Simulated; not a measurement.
# Monolayer PtS2 (1H type, a generated structure) with one Pt vacancy in a 2 × 2 cell: what a tunnelling microscope would see, part 2 of 3

Aim: relax monolayer PtS2 (1H type, a generated structure) with one Pt vacancy in a 2 × 2 cell, then simulate its STM images at several biases.

DFT PBE+D3(BJ), scalar-relativistic, plane waves, PAW.

## 4. Relaxing the atoms

File input.yaml:

```yaml
crystal:
  lattice:
    - [6.8638259988, 0.0, 0.0]
    - [-3.4319129994, 5.9442476822, 0.0]
    - [0.0, 0.0, 19.8264667732]
  atoms:
    - { symbol: Pt, position: [0.0, 0.5, 0.4999999802] }
    - { symbol: Pt, position: [0.5, 0.0, 0.4999999802] }
    - { symbol: Pt, position: [0.5, 0.5, 0.4999999802] }
    - { symbol: S, position: [0.1666666667, 0.3333333333, 0.571280143] }
    - { symbol: S, position: [0.1666666667, 0.8333333333, 0.571280143] }
    - { symbol: S, position: [0.6666666667, 0.3333333333, 0.571280143] }
    - { symbol: S, position: [0.6666666667, 0.8333333333, 0.571280143] }
    - { symbol: S, position: [0.1666666667, 0.3333333333, 0.428719857], spin: 0.5 }
    - { symbol: S, position: [0.1666666667, 0.8333333333, 0.428719857], spin: 0.5 }
    - { symbol: S, position: [0.6666666667, 0.3333333333, 0.428719857] }
    - { symbol: S, position: [0.6666666667, 0.8333333333, 0.428719857], spin: 0.5 }
basis:
  ecutwfc: 420.0
  fft_grid_basis: typed
kpoints:
  mp_grid: { grid: [6, 6, 1] }
hamiltonian:
  xc: pbe
  dispersion: d3bj
  pseudopotentials: { kind: paw }
scf:
  occupations: { method: gaussian, width: 0.05 }
output:
  forces: true
  eigenvalues: true
  populations: true
efield:
  axis: 3
  dipole_correction: true
  ramp_width: 0.04
magnetization:
  spin_polarized: true
relax:
  adjacent_minimum: "off"
  f_tol: 0.04
  max_steps: 40
```

On the command line:

```
$ dft run input.yaml --threads 4 --pin off --max-ram 8847MiB --backend cpu --events-out ev --progress --plain --runs-dir out
```

Output:

```text
Warning: RAYON_NUM_THREADS=4 ignored (pool sized by the plan → 4); use --threads N
Engine: dft, aarch64-unknown-linux-gnu
Pseudopotentials: kind: paw
Pseudopotential: Pt, paw, valence charge 18, recommended cutoff 420 eV (normal), Pt.paw
Pseudopotential: S, paw, valence charge 6, recommended cutoff 420 eV (normal), S.paw
Functional definition: PBE
  parameter kappa = 0.804
  parameter beta = 0.06672455060314922
  exchange = pbe_x(kappa = kappa, mu = beta*pi^2/3)
  correlation = pbe_c(beta = beta)
Crystal: 11 atoms, lattice volume = 808.925 Å³
Basis set: ecut = 420 eV, 15799 PW (Γ), exchange–correlation on 96×96×270 points (8 copies of the dense FFT grid, shifted against one another)
Bands: 63, of which v1, the nominal top of the filled ones, is band 51 counted from 1 (50 counted from 0)
Symmetry: 6 space group operations
k-points: 7 of 36 (time reversal used)
Non-local potential: Pt, projectors of the file, l = 0: 3, l = 1: 2, l = 2: 2, l = 3: 1
Non-local potential: S, projectors of the file, l = 0: 2, l = 1: 2, l = 2: 2
PAW form: soft (Blöchl's): semilocal exchange-correlation on the pseudo side does not see the compensation charge
PAW one-centre angular grid: Pt, 590 points (default); XC on 64 Gauss nodes
PAW one-centre angular grid: S, 110 points (default); XC on 64 Gauss nodes
Initial density: superposition of atomic densities (neutral atoms: chi_scale 0, normalization atom)
Starting moments: Σ|m| = 1.5 μB on 3 of 11 sites
Initial wavefunctions: pseudopotential atomic-orbital guess
Functional: x = pbe(κ = 0.804, μ = 0.2195149727645171), c = pbe(β = 0.06672455060314922)
SCF iter   1: F=—  HF=-44788.258430 eV  |F-HF|=—  |Δ(HF+E_count)|=         —  Δρ=2.66e-2 (↑2.66e-2 ↓2.61e-2)  dr2=3.93e1  dr2_m=5.35e-2  M=0.260 μB ∫|m|=0.877 μB  β_m=0.36  ethr=3.10e-3  p=0.000 e·Å  D=2.13e-12 V/Å  ΔV_dip=-0.00 eV  dr2_dipole=6.11e-1  V_vac-E_F(+/−)=4.84/4.84 eV  ⟨swp⟩=9.3  Hψ=4002  notcnv=0
Mixer restart at iter 1: flushing history
efield: sawtooth ramp at fractional position 0.9800 (placed from the atoms, in the widest stretch of the axis that holds none; the zero of the levels goes with the place), width 0.0400; the density the first Hamiltonian is built on has a dipole p = 0.000 e·Å; the dipole correction subtracts the counter field D = 2.13e-12 V/Å, which shifts the + side's vacuum level by -0.00 eV against the − side's; the planar-averaged density in the ramp window peaks in size at 1.2e-6 e/Å³
preconditioner: auto → Resta (q_TF=auto, 1.932 Å⁻¹)  ε∞=3.2  [insulator: Δε(μ)=0.064 eV  Ē_g=7.812 eV  σ=0.050 eV  W_gap=0.53  n_scr=96 (ndim 8)  ℏωp=11.5 eV  f_vac=0.670  D(μ)=7.03/eV (n_scr^D=36)  ε∞_Penn≈3.2  vacuum switching on, ρ_ref=4.4e-3 e/Å³]
spin=Collinear: Resta preconditioning applied to the charge; magnetization (m = ρ↑ − ρ↓) channel mixes plain (no charge-response kernel on spin).
SCF iter   2: F=—  HF=-44785.065027 eV  |F-HF|=—  |Δ(HF+E_count)|=    3.19e0  Δρ=1.17e-2 (↑1.16e-2 ↓1.17e-2)  dr2=1.49e1  dr2_m=1.67e-2  M=0.476 μB ∫|m|=0.829 μB  β_m=0.26  ethr=3.10e-3  p=-0.226 e·Å  D=-5.06e-2 V/Å  ΔV_dip=1.00 eV  dr2_dipole=2.16e0  V_vac-E_F(+/−)=6.20/5.20 eV  ⟨swp⟩=3.0  Hψ=1912  notcnv=0  defer=56
preconditioner: auto → LDOS  [metal: Δε(μ)=0.002 eV  Ē_g=7.854 eV  σ=0.050 eV  W_gap=0.02  n_scr=96 (ndim 8)  ℏωp=11.5 eV  f_vac=0.673  D(μ)=10.65/eV (n_scr^D=50)]
spin=Collinear: LDOS preconditioning applied to the charge; magnetization (m = ρ↑ − ρ↓) channel mixes plain (no charge-response kernel on spin).
density mixer auto → msr1: a metal under ldos (density of states about μ 1.15 of a free-electron gas's, 96 screened modes)
SCF iter   3: F=—  HF=-44784.017425 eV  |F-HF|=—  |Δ(HF+E_count)|=    1.05e0  Δρ=6.89e-3 (↑6.89e-3 ↓6.83e-3)  dr2=1.31e0  dr2_m=1.40e-2  M=0.680 μB ∫|m|=0.946 μB  β_m=0.49  ethr=3.10e-3  p=-0.117 e·Å  D=-2.62e-2 V/Å  ΔV_dip=0.52 eV  dr2_dipole=1.76e-1  V_vac-E_F(+/−)=5.82/5.30 eV  ⟨swp⟩=2.0  Hψ=1291  notcnv=0  defer=65
SCF iter   4: F=—  HF=-44783.964338 eV  |F-HF|=—  |Δ(HF+E_count)|=   5.31e-2  Δρ=1.95e-3 (↑1.61e-3 ↓1.95e-3)  dr2=2.03e-1  dr2_m=3.31e-3  M=0.691 μB ∫|m|=0.956 μB  β_m=0.50  ethr=1.29e-3  p=-0.049 e·Å  D=-1.10e-2 V/Å  ΔV_dip=0.22 eV  dr2_dipole=3.28e-2  V_vac-E_F(+/−)=5.65/5.43 eV  ⟨swp⟩=2.0  Hψ=1010  notcnv=0  defer=65
SCF iter   5: F=—  HF=-44783.975672 eV  |F-HF|=—  |Δ(HF+E_count)|=         —  Δρ=1.22e-3 (↑8.39e-4 ↓1.22e-3)  dr2=3.85e-2  dr2_m=4.94e-3  M=0.612 μB ∫|m|=0.810 μB  β_m=0.50  ethr=1.99e-4  p=-0.022 e·Å  D=-4.94e-3 V/Å  ΔV_dip=0.10 eV  dr2_dipole=6.54e-3  V_vac-E_F(+/−)=5.60/5.50 eV  ⟨swp⟩=1.3  Hψ=898  notcnv=0  defer=65
SCF iter   6: F=—  HF=-44783.974837 eV  |F-HF|=—  |Δ(HF+E_count)|=   8.34e-4  Δρ=7.88e-4 (↑5.63e-4 ↓7.88e-4)  dr2=1.38e-2  dr2_m=2.27e-3  M=0.613 μB ∫|m|=0.796 μB  β_m=0.75  ethr=3.78e-5  p=-0.013 e·Å  D=-2.91e-3 V/Å  ΔV_dip=0.06 eV  dr2_dipole=2.21e-3  V_vac-E_F(+/−)=5.58/5.52 eV  ⟨swp⟩=1.0  Hψ=882  notcnv=0  defer=65
SCF iter   7: F=—  HF=-44783.975377 eV  |F-HF|=—  |Δ(HF+E_count)|=         —  Δρ=2.12e-4 (↑2.12e-4 ↓2.03e-4)  dr2=2.48e-4  dr2_m=2.96e-4  M=0.631 μB ∫|m|=0.794 μB  β_m=0.75  ethr=1.35e-5  p=-0.000 e·Å  D=-5.63e-5 V/Å  ΔV_dip=0.00 eV  dr2_dipole=2.41e-6  V_vac-E_F(+/−)=5.56/5.56 eV  ⟨swp⟩=2.1  Hψ=1304  notcnv=0  defer=65
SCF iter   8: F=—  HF=-44783.975420 eV  |F-HF|=—  |Δ(HF+E_count)|=   4.30e-5  Δρ=1.14e-4 (↑1.11e-4 ↓1.14e-4)  dr2=1.43e-4  dr2_m=7.92e-5  M=0.634 μB ∫|m|=0.798 μB  β_m=0.80  ethr=2.43e-7  p=0.001 e·Å  D=1.15e-4 V/Å  ΔV_dip=-0.00 eV  dr2_dipole=2.62e-6  V_vac-E_F(+/−)=5.56/5.56 eV  ⟨swp⟩=3.6  Hψ=2098  notcnv=0  defer=65
SCF iter   9: F=—  HF=-44783.975456 eV  |F-HF|=—  |Δ(HF+E_count)|=   3.58e-5  Δρ=7.42e-5 (↑7.42e-5 ↓6.74e-5)  dr2=1.81e-4  dr2_m=2.59e-5  M=0.636 μB ∫|m|=0.802 μB  β_m=0.70  ethr=1.40e-7  p=0.000 e·Å  D=7.17e-5 V/Å  ΔV_dip=-0.00 eV  dr2_dipole=2.21e-6  V_vac-E_F(+/−)=5.56/5.56 eV  ⟨swp⟩=2.1  Hψ=1548  notcnv=0  defer=65
SCF iter  10: F=—  HF=-44783.975431 eV  |F-HF|=—  |Δ(HF+E_count)|=   2.49e-5  Δρ=2.52e-5 (↑2.52e-5 ↓1.91e-5)  dr2=2.07e-5  dr2_m=1.86e-6  M=0.638 μB ∫|m|=0.805 μB  β_m=0.62  ethr=1.40e-7  p=0.000 e·Å  D=7.00e-5 V/Å  ΔV_dip=-0.00 eV  dr2_dipole=1.75e-6  V_vac-E_F(+/−)=5.56/5.56 eV  ⟨swp⟩=2.0  Hψ=1423  notcnv=0  defer=65
SCF iter  11: F=—  HF=-44783.975432 eV  |F-HF|=—  |Δ(HF+E_count)|=   1.45e-6  Δρ=1.13e-5 (↑1.13e-5 ↓9.31e-6)  dr2=7.79e-6  dr2_m=2.84e-7  M=0.639 μB ∫|m|=0.806 μB  β_m=0.64  ethr=2.03e-8  p=0.000 e·Å  D=5.78e-5 V/Å  ΔV_dip=-0.00 eV  dr2_dipole=1.08e-6  V_vac-E_F(+/−)=5.56/5.56 eV  ⟨swp⟩=2.0  Hψ=1380  notcnv=0  defer=65
SCF iter  12: F=-44783.975425 eV  HF=-44783.975434 eV  |F-HF|=9.35e-6  |Δ(HF+E_count)|=   1.91e-6  Δρ=7.03e-6 (↑6.74e-6 ↓7.03e-6)  dr2=8.44e-6  dr2_m=3.24e-8  M=0.639 μB ∫|m|=0.807 μB  ethr=7.64e-9  p=0.000 e·Å  D=2.72e-5 V/Å  ΔV_dip=-0.00 eV  dr2_dipole=1.54e-6  V_vac-E_F(+/−)=5.56/5.56 eV  ⟨swp⟩=14.4  Hψ=3682  notcnv=0
SCF 1 converged in 12 iterations: F = -44783.975425 eV  dr2 = 8.44e-6
relax step   1: F+E_penalty+E_count = -44783.97542498 eV  Δ(F+E_penalty+E_count) = +0.000e0 eV  max|allowed force component| = 6.813e-1 eV/Å  Δτ_max = 0.0000 Å  (12 SCF iters, dr2 threshold 4.00e-5 eV, accepted)
[... 26 lines left out ...]
relax step   2: F+E_penalty+E_count = -44784.44305002 eV  Δ(F+E_penalty+E_count) = -4.676e-1 eV  max|allowed force component| = 2.338e-1 eV/Å  Δτ_max = 0.1733 Å  (13 SCF iters, dr2 threshold 2.90e-5 eV, accepted)
[... 20 lines left out ...]
relax step   3: F+E_penalty+E_count = -44784.48325131 eV  Δ(F+E_penalty+E_count) = -4.020e-2 eV  max|allowed force component| = 9.671e-2 eV/Å  Δτ_max = 0.0498 Å  (11 SCF iters, dr2 threshold 3.42e-6 eV, accepted)
[... 20 lines left out ...]
relax step   4: F+E_penalty+E_count = -44784.49888812 eV  Δ(F+E_penalty+E_count) = -1.564e-2 eV  max|allowed force component| = 8.700e-2 eV/Å  Δτ_max = 0.0407 Å  (12 SCF iters, accepted)
[... 17 lines left out ...]
relax step   5: F+E_penalty+E_count = -44784.50084081 eV  Δ(F+E_penalty+E_count) = -1.953e-3 eV  max|allowed force component| = 2.242e-2 eV/Å  Δτ_max = 0.0150 Å  (10 SCF iters, accepted)
SCF converged after 10 iterations
Magnetization: 0.7173 μB (51.3587 up, 50.6413 down)
Absolute magnetization: 0.7874 μB (∫|ρ↑−ρ↓|, with the PAW one-centre terms)
Spin contamination: 0.0127 ħ² per cell (⟨S²⟩ above its minimum at these occupations)
Per-site moments (μB) at R_I (Å): [(0.002058659734331045, 0.9795342216736427), (0.002058659734331067, 0.9795342216736429), (0.0020586597343309945, 0.9795342216736427), (0.08584291237166959, 0.9795342216736429), (0.0858429123716697, 0.9795342216736427), (-0.006718581675721235, 0.9941758144753101), (0.08584291237166955, 0.9795342216736427), (0.0858443674049001, 0.9795351408812932), (0.08584436740489998, 0.9795351408812932), (-0.0067184068764232835, 0.9941746331234212), (0.08584436740489994, 0.9795351408812935)]
Free energy (F): -44784.500841 eV
Harris-Foulkes:  -44784.500841 eV  (|F-HF|=1.31e-10)
Internal energy: -44784.493374 eV  (E = F + TS)
E sigma→0 (E₀):  -44784.497107 eV
Entropy (-TS):   -0.007467 eV (-0.679 meV/atom)
Fermi energy:    -1.358965 eV
Dipole field:    D = -0.000001 V/Å  (p = -0.000003 e·Å, saw-weighted, corrected)
Work function:   Φ+ = 5.2381 eV   Φ− = 5.2381 eV
Levels:          The Fermi level and band energies are counted from a zero that moves with the ramp; work functions are not
--- Per-component energies (eV) ---
  E_band       = -2160.033730
  E_kinetic    = 2751.117228
  E_local      = -59796.159301  (includes V_loc(G=0)·N_el)
  E_nonlocal   = 826.856058
  E_hartree    = 28278.575951
  E_xc         = -1553.008065
  E_vxc        = -1595.654510  (∫ρ·V_xc dr)
  E_paw        = -33162.463171  (= ΣΔE_a)
  E_vpaw       = -903.344995  (= ΣTr[D̂ρ^β])
  E_aug_tail   = 0.000569  (compensation charges beyond the density's cutoff)
  E_efield     = 0.000000  (sawtooth field / dipole correction)
  E_vefield    = 0.000000  (∫n·V_field dr)
  E_ewald      = 17873.323120
  E_disp       = -2.735763  (pairwise vdW)
  E_smearing   = -0.007467  (= −TS)
  E_closure    = 0.000000  (closes the sum)
  Σ components = -44784.500841   (vs F -44784.500841, Δ=0.00e0)
--- Forces (eV/Å), atoms counted from 1 ---
  atom   1  Pt    -0.01942030    -0.01121232    -0.00002292
  atom   2  Pt     0.00000000     0.02242463    -0.00002292
  atom   3  Pt     0.01942030    -0.01121232    -0.00002292
  atom   4  S     -0.00000000    -0.00357296    -0.00074856
  atom   5  S     -0.00309428     0.00178648    -0.00074856
  atom   6  S     -0.00000000    -0.00000000    -0.01473367
  atom   7  S      0.00309428     0.00178648    -0.00074856
  atom   8  S      0.00000000    -0.00359425     0.00079100
  atom   9  S     -0.00311271     0.00179712     0.00079100
  atom  10  S      0.00000000    -0.00000000     0.01467543
  atom  11  S      0.00311271     0.00179712     0.00079100
  max |Σ_I F_I| component: 3.24e-7 eV/Å
--- Band table (eV; the first three rows and the last of 14) ---
  k-point 0 ↑: bands = ["-101.0214", "-101.0206", "-101.0206", "-55.3732", "-55.3692", "-55.3692", "-55.2625", "-55.2314", "-55.2314", "-55.1169", "-55.1169", "-55.1055", "-16.5089", "-15.2345", "-15.2345", "-15.0491", "-14.6143", "-14.0927", "-13.5236", "-13.5236", "-8.2967", "-8.2967", "-8.2858", "-7.3779", "-7.2533", "-7.2533", "-7.1995", "-7.0339", "-7.0339", "-6.9242", "-6.9242", "-6.4292", "-6.2303", "-6.2303", "-6.0514", "-6.0219", "-4.4495", "-4.4495", "-4.2061", "-4.2061", "-4.1711", "-4.0714", "-3.8255", "-3.8255", "-3.4647", "-3.4647", "-2.8114", "-2.4022", "-2.3363", "-1.2778", "-1.2778", "-0.6248", "-0.6248", "-0.5203", "-0.5203", "0.1156", "0.1156", "0.3439", "0.5357", "2.4250", "2.6191", "2.6191", "3.4740"]
[... 3 lines left out ...]
--- Relaxed structure (5 steps of the walk, 5 accepted, 0 SCFs on fresh bases) ---
  F+E_penalty+E_count = -44784.50084081 eV   max|allowed force component| = 2.242e-2 eV/Å
  atoms:
    - { symbol: Pt, position: [-0.017775847379738474, 0.4911120763101309, 0.5000001138246039] }
    - { symbol: Pt, position: [0.5088879236898691, 0.017775847379738474, 0.5000001138246039] }
    - { symbol: Pt, position: [0.5088879236898691, 0.4911120763101309, 0.5000001138246039] }
    - { symbol: S, position: [0.17543417072654716, 0.3508683414530943, 0.5653158060289846] }
    - { symbol: S, position: [0.17543417072654713, 0.8245658292734528, 0.5653158060289846] }
    - { symbol: S, position: [0.6666666666666667, 0.33333333333333337, 0.5763302437017245] }
    - { symbol: S, position: [0.6491316585469058, 0.8245658292734528, 0.5653158060289846] }
    - { symbol: S, position: [0.17543496796356714, 0.3508699359271343, 0.43468390778246796] }
    - { symbol: S, position: [0.1754349679635672, 0.8245650320364329, 0.43468390778246796] }
    - { symbol: S, position: [0.6666666666666667, 0.33333333333333337, 0.4236702139901058] }
    - { symbol: S, position: [0.6491300640728658, 0.8245650320364329, 0.43468390778246796] }
--- Löwdin populations: 11 sites ---
  site symbol       q [e]    m [muB]
     0     Pt     17.2748     0.0001
     1     Pt     17.2748     0.0001
     2     Pt     17.2748     0.0001
     3      S      6.1320     0.1232
     4      S      6.1320     0.1232
     5      S      6.2353    -0.0105
     6      S      6.1320     0.1232
     7      S      6.1320     0.1232
     8      S      6.1320     0.1232
     9      S      6.2353    -0.0105
    10      S      6.1320     0.1232
  spilling = 0.008951 (of n_electrons = 102.000000)
```

Run time: 2.3 min. Hardware: 4 threads of Arm Neoverse V1, shared host; peak memory 1.7 GiB.

Step by step:

```
step  E - E(step 1) (eV/cell)  largest force component (eV/Å)
   1                   0.0000                          0.6813
   2                  -0.4676                          0.2338
   3                  -0.5078                          0.0967
   4                  -0.5235                          0.0870
   5                  -0.5254                          0.0224
```

Step 1 is the start.

Read from this run: work function 5.24 eV.

(Continued in part 3 of 3.)
